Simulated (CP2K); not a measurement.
**SnGeSiH7F (SMILES [F][SnH2][GeH2][SiH3]) at GFN0-xTB**

What is the energy change on altering one bond length of SnGeSiH7F at GFN0-xTB? 

The calculation is run with CP2K 2026.2.

1 further run of the same task is left out (set aside as unsound or not needed).

### Step 1. The structure to begin with

The species is SnGeSiH7F (11 atoms), meant as a singlet with charge 0. As SMILES, `[F][SnH2][GeH2][SiH3]`. Geometry: a rough force-field guess. This is one conformer, not always the lowest.

Bond lengths: F1–Sn2 1.902 Å, Sn2–Ge3 2.572 Å, Ge3–Si4 2.302 Å, Sn2–H5 1.763 Å, Sn2–H6 1.760 Å, Ge3–H7 1.610 Å, Ge3–H8 1.519 Å, Si4–H9 1.436 Å, Si4–H10 1.534 Å, Si4–H11 1.414 Å. Some angles: F1–Sn2–Ge3 107.2°, Sn2–Ge3–Si4 110.8°, F1–Sn2–H5 110.1°, F1–Sn2–H6 110.6°, Ge3–Sn2–H5 109.2°, Ge3–Sn2–H6 110.2°, Sn2–Ge3–H7 109.6°, Sn2–Ge3–H8 111.2°, Si4–Ge3–H7 106.7°, Si4–Ge3–H8 111.5°.

### Step 2. Energy and gradient at GFN0-xTB

Input file molecule.xyz:

```xyz
11

F     -2.639200     1.258500    -0.026400
Sn    -0.883300     1.793800     0.472900
Ge     0.491600    -0.350800     0.830200
Si     0.613300    -1.578800    -1.113300
H     -0.150000     2.742500    -0.819500
H     -0.922800     2.744800     1.953600
H      2.003300     0.037500     1.226700
H     -0.067100    -1.175900     1.977000
H      1.335500    -2.794900    -0.867700
H     -0.838600    -1.947200    -1.444800
H      1.122800    -0.786500    -2.168000
```

Input file mol.inp:

```
&GLOBAL
  PROJECT_NAME mol
  RUN_TYPE ENERGY_FORCE
  PRINT_LEVEL MEDIUM
&END GLOBAL

&FORCE_EVAL
  METHOD QUICKSTEP
  &DFT
    CHARGE 0
    MULTIPLICITY 1
    &QS
      METHOD XTB
      EPS_DEFAULT 1.0E-10
      &XTB
        GFN_TYPE 0
        CHECK_ATOMIC_CHARGES F
      &END XTB
    &END QS
    &POISSON
      PERIODIC NONE
      POISSON_SOLVER ANALYTIC
    &END POISSON
    &SCF
      SCF_GUESS ATOMIC
      EPS_SCF 1.0E-06
      MAX_SCF 150
      ADDED_MOS 8
      &DIAGONALIZATION
        ALGORITHM STANDARD
      &END DIAGONALIZATION
      &MIXING
        METHOD DIRECT_P_MIXING
        ALPHA 0.4
      &END MIXING
    &END SCF
    &PRINT
      &MOMENTS
        PERIODIC F
        REFERENCE COM
        MAX_MOMENT 1
      &END MOMENTS
      &MO ON
        ENERGIES T
        OCCUPATION_NUMBERS T
        NDIGITS 6
        &EACH
          QS_SCF 0
        &END EACH
        ADD_LAST NUMERIC
      &END MO
      &HIRSHFELD OFF
      &END HIRSHFELD
    &END PRINT
  &END DFT
  &SUBSYS
    &CELL
      ABC [angstrom] 12.6 13.5 12.1
      PERIODIC NONE
    &END CELL
    &TOPOLOGY
      COORD_FILE_NAME molecule.xyz
      COORD_FILE_FORMAT XYZ
      &CENTER_COORDINATES
      &END CENTER_COORDINATES
    &END TOPOLOGY
  &END SUBSYS
  &PRINT
    &FORCES ON
    &END FORCES
  &END PRINT
&END FORCE_EVAL
```

Started as:

```bash
$ OMP_NUM_THREADS=1 cp2k.psmp mol.inp > mol.out
```

What it wrote:

```text
CP2K| version string:                                       CP2K version 2026.2
[...]
 GLOBAL| Method name                                                        CP2K
[...]
 GLOBAL| Run type                                                   ENERGY_FORCE
[...]
                             - Atoms:                                         11
[...]
                             - Spherical basis functions:                     45
[...]
 Number of electrons:                                                         26
[...]
 TB_DIPOLE| Moment [Debye]          3.54727154      -1.88207139      -1.06329512
 TB_DIPOLE| Derivative [a.u.]       0.00000000       0.00000000       0.00000000
[...]
 ENERGY| Total FORCE_EVAL ( QS ) energy [hartree]            -14.114353474838531
 FORCES| Atomic forces [hartree/bohr]
 FORCES|   Atom     x               y               z               |f|
 FORCES|      1  3.86301684E-03  7.97906761E-03  8.29702344E-04   8.90375342E-03
 FORCES|      2  2.27805997E-02 -7.33411471E-04  1.02052425E-02   2.49727970E-02
 FORCES|      3  1.43374509E-02  6.72025410E-03  2.68770023E-03   1.60607611E-02
 FORCES|      4 -2.33411025E-02 -7.80752258E-03  6.15068314E-03   2.53691817E-02
 FORCES|      5 -1.49762514E-02 -5.41480771E-03  1.37610039E-02   2.10469351E-02
 FORCES|      6 -7.12455131E-03 -1.44955155E-03 -1.76710677E-02   1.91082983E-02
 FORCES|      7 -2.41062796E-02 -3.11464462E-03  1.45520745E-03   2.43501819E-02
 FORCES|      8  4.85326503E-03  6.47589558E-03  1.57927161E-03   8.24533225E-03
 FORCES|      9  4.95394350E-03 -8.49972351E-03 -3.60514607E-03   1.04777829E-02
 FORCES|     10  1.21774223E-02  6.21022903E-04 -9.84285795E-04   1.22329106E-02
 FORCES|     11  6.58248655E-03  5.22342125E-03 -1.44083116E-02   1.66797093E-02
 FORCES| Sum     2.77555756E-17  1.22298005E-16  7.11236625E-17
 FORCES| Total atomic force                                       1.44172637E-16
[...]
```

Run time: 0.32 s. Hardware: 1 thread of Arm Neoverse V1, shared host.

### Step 3. The distorted shape

Input file molecule.xyz:

```xyz
11

F     -2.583316     1.341030    -0.141108
Sn    -0.827416     1.876330     0.358192
Ge     0.547484    -0.268270     0.715492
Si     0.669184    -1.496270    -1.228008
H     -0.094116     2.825030    -0.934208
H     -0.866916     2.827330     1.838892
H      2.059184     0.120030     1.111992
H     -0.067100    -1.175900     1.977000
H      1.391384    -2.712370    -0.982408
H     -0.782716    -1.864670    -1.559508
H      1.178684    -0.703970    -2.282708
```

Input file molecule.inp:

```
&global
  project molecule
  run_type ENERGY_FORCE
  print_level MEDIUM
&end global

&force_eval
  method QUICKSTEP
  &dft
    # Quickstep
    &qs
      method XTB
      eps_default 1.0E-10
      &xtb
        gfn_type 0
        check_atomic_charges F
      &end xtb
    &end qs
    # isolated system
    &poisson
      periodic NONE
      poisson_solver ANALYTIC
    &end poisson
    &scf
      scf_guess ATOMIC
      eps_scf 1.0E-06
      max_scf 150
      added_mos 8
      &diagonalization
        algorithm STANDARD
      &end diagonalization
      &mixing
        method DIRECT_P_MIXING
        alpha 0.4
      &end mixing
    &end scf
    # extra output
    &print
      &moments
        periodic F
        reference COM
        max_moment 1
      &end moments
      &mo ON
        energies T
        occupation_numbers T
        ndigits 6
        &each
          qs_scf 0
        &end each
        add_last NUMERIC
      &end mo
      &hirshfeld OFF
      &end hirshfeld
    &end print
  &end dft
  &subsys
    &cell
      abc 12.6 13.5 12.3
      periodic NONE
    &end cell
    &topology
      coord_file_name molecule.xyz
      coord_file_format XYZ
      &center_coordinates
      &end center_coordinates
    &end topology
  &end subsys
  # extra output
  &print
    &forces ON
    &end forces
  &end print
&end force_eval
```

Started as:

```bash
$ OMP_NUM_THREADS=1 cp2k.psmp molecule.inp > molecule.out
```

What it wrote:

```text
CP2K| version string:                                       CP2K version 2026.2
[...]
 GLOBAL| Method name                                                        CP2K
[...]
 GLOBAL| Run type                                                   ENERGY_FORCE
[...]
                             - Atoms:                                         11
[...]
                             - Spherical basis functions:                     45
[...]
 Number of electrons:                                                         26
[...]
 TB_DIPOLE| Moment [Debye]          3.71119295      -1.61717525      -1.48997304
 TB_DIPOLE| Derivative [a.u.]       0.00000000       0.00000000       0.00000000
[...]
 ENERGY| Total FORCE_EVAL ( QS ) energy [hartree]            -14.108569636178128
 FORCES| Atomic forces [hartree/bohr]
 FORCES|   Atom     x               y               z               |f|
 FORCES|      1  4.08179917E-03  7.86645696E-03  8.98080921E-04   8.90779315E-03
 FORCES|      2  2.20191683E-02 -1.91264728E-04  1.08205847E-02   2.45349833E-02
 FORCES|      3  5.52395304E-03 -6.26629965E-03  2.12838249E-02   2.28644215E-02
 FORCES|      4 -2.36755202E-02 -9.14394097E-03  5.91936372E-03   2.60610970E-02
 FORCES|      5 -1.47909962E-02 -5.88760735E-03  1.38818866E-02   2.11221274E-02
 FORCES|      6 -7.07921016E-03 -1.61607020E-03 -1.76999233E-02   1.91314971E-02
 FORCES|      7 -2.45703492E-02 -3.56232411E-03  2.41898542E-03   2.49448131E-02
 FORCES|      8  1.47401258E-02  2.10406025E-02 -1.90131899E-02   3.19605954E-02
 FORCES|      9  5.01507631E-03 -8.51256052E-03 -3.62216377E-03   1.05230579E-02
 FORCES|     10  1.21587955E-02  6.62672575E-04 -1.02281136E-03   1.22197212E-02
 FORCES|     11  6.57715757E-03  5.61033546E-03 -1.38646379E-02   1.63390040E-02
 FORCES| Sum    -1.28369537E-16 -6.41847686E-17 -6.24500451E-17
 FORCES| Total atomic force                                       1.56519746E-16
[...]
```

Wall time 0.29 s (1 thread of Arm Neoverse V1, shared host).

### Step 4. What came out

Level: GFN0-xTB.

| quantity | value |
| --- | --- |
| first shape: total energy | -14.11435 Eh |
| first shape: dipole moment (from atomic charges alone) | 4.15 D |
| first shape: HOMO energy | -11.06 eV |
| first shape: LUMO energy | -6.75 eV |
| first shape: HOMO–LUMO gap | 4.31 eV |
| first shape: dispersion energy | -10.16 kJ/mol |
| first shape: largest force on an atom | 1.305 eV/Å |
| distorted shape: total energy | -14.10857 Eh |
| distorted shape: dipole moment (from atomic charges alone) | 4.31 D |
| distorted shape: HOMO energy | -11.08 eV |
| distorted shape: LUMO energy | -6.80 eV |
| distorted shape: HOMO–LUMO gap | 4.27 eV |
| distorted shape: dispersion energy | -10.03 kJ/mol |
| distorted shape: largest force on an atom | 1.643 eV/Å |
| energy change with the Ge3–H8 bond stretched from 1.519 to 1.671 Å | 0.157 eV |

With the Ge3–H8 bond stretched from 1.519 to 1.671 Å the energy rises by 0.16 eV (3.6 kcal/mol). The first shape isn't relaxed at this level, so the change isn't measured from a minimum. The largest force (first shape) is 1.30 eV/Å: the shape isn't a stationary point for this species at this level. The dipole (first shape) comes from point charges on the atoms alone, without atomic dipoles, so it is partial. The dipole (distorted shape) comes from point charges on the atoms alone, without atomic dipoles, so it is partial.
